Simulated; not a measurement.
# Two self-consistent states of GdSi2

Aim: solve GdSi2 (a borrowed structure type, volume estimated) from each of its saved states, at one geometry and mesh, and see which is lowest and how they differ.

All numbers below are computed with an electronic-structure code (DFT, r2SCAN, plane waves, PAW).

**1. The structure**

The structure is hexagonal, space group P6/mmm (No. 191). The conventional cell has a = 3.829 Å, b = 3.829 Å, c = 4.128 Å, α = 90.00°, β = 90.00°, γ = 120.00°. Si (site symmetry -6m2) is surrounded by 3 Si at 2.21 Å and 6 Gd at 3.02 Å. Around Gd (site symmetry 6/mmm) lie 12 Si at 3.02 Å.

As a file:

```
Si Gd
1.0
     7.65804    0.00000    0.00000
    -1.91451    3.31603    0.00000
     0.00000    0.00000    4.12816
Si Gd
4 2
Direct
  0.16665 0.66670 0.50000
  0.66665 0.66670 0.50000
  0.33330 0.33330 0.50000
  0.83330 0.33330 0.50000
  0.00000 0.00000 0.00000
  0.50000 0.00000 0.00000
```

The states: A, Gd5 up, Gd6 up (collinear spin); B, Gd5 up, Gd6 down (collinear spin). Each run reads its own saved solution as saved_state.

**2. State A: the run**

Contents of input.yaml:

```yaml
crystal:
  lattice:
    - [7.658042, 0.0, 0.0]
    - [-1.914511, 3.316032, 0.0]
    - [0.0, 0.0, 4.128163]
  atoms:
    - { symbol: Si, position: [0.16665, 0.6667, 0.5] }
    - { symbol: Si, position: [0.66665, 0.6667, 0.5] }
    - { symbol: Si, position: [0.3333, 0.3333, 0.5] }
    - { symbol: Si, position: [0.8333, 0.3333, 0.5] }
    - { symbol: Gd, position: [0.0, 0.0, 0.0], spin: 7.0 }
    - { symbol: Gd, position: [0.5, 0.0, 0.0], spin: 7.0 }
kpoints:
  mp_grid: { grid: [3, 6, 5], shift: [0, 0, 0] }
magnetization:
  spin_polarized: true
scf:
  occupations: { method: fermi_dirac }
  lower_state_search: "off"
  max_iter: 200
hamiltonian:
  pseudopotentials: { kind: paw }
  xc: r2scan
basis:
  ecutwfc: 500
  fft_grid_basis: typed
output:
  forces: true
  stress: true
  eigenvalues: true
  bader: true
  populations: true
  elf: true
  write_potential: true
  volumetric_format: npy
  dos:
    e_range: [-12, 8]
    de: 0.05
    projected: { site_lists: { Gd: [Gd], Si: [Si] } }
checkpoint:
  read: saved_state
```

**4. State B: the run**

Changes to input.yaml since step 2:

```diff
@@ -11,5 +11,19 @@
     - { symbol: Gd, position: [0.0, 0.0, 0.0], spin: 7.0 }
-    - { symbol: Gd, position: [0.5, 0.0, 0.0], spin: 7.0 }
+    - { symbol: Gd, position: [0.5, 0.0, 0.0], spin: -7.0 }
 kpoints:
   mp_grid: { grid: [3, 6, 5], shift: [0, 0, 0] }
+  band_path:
+    path:
+      - [0.0, 0.0, 0.0]
+      - [0.99999968, 1.3e-07, 0.0]
+      - [0.66666645, 0.33333357, 0.0]
+      - [0.0, 0.0, 0.0]
+      - [0.0, 0.0, 0.5]
+      - [0.99999968, 1.3e-07, 0.5]
+      - [0.66666645, 0.33333357, 0.5]
+      - [0.0, 0.0, 0.5]
+      - [0.99999968, 1.3e-07, 0.5]
+      - [0.99999968, 1.3e-07, 0.0]
+      - [0.66666645, 0.33333357, 0.5]
+    npoints: 6
 magnetization:
```

(Steps that only read results are left out.)

Q: Predict the outcome of this session. Wanted: for each run, free energy; largest site moment; size of the net moment; gap; pressure; largest force.

The runs gave:

```tsv
state	free energy (meV/atom)	largest site moment (μB)	size of the net moment (μB/cell)	gap (eV)	pressure (GPa)	largest force (eV/Å)	SCF cycles
A	6.4	6.97	13.75	metal	14.3	0.00	11
B	0.0	7.05	0.00	metal	14.2	0.02	9
```

State B lies lowest, 6.4 meV per atom under state A. Every run converged, so convergence alone does not show that a state is the lowest.

Keep in mind: an open f shell without a U or exact exchange, whose levels then sit too near the Fermi level; the k mesh is coarse for a cell without a gap.

Of two timed runs behind this (inputs of 6 atoms), the shorter took 2.9 min of wall time and the longer 4.1 min, on one thread (processor not recorded). The program was a development build.
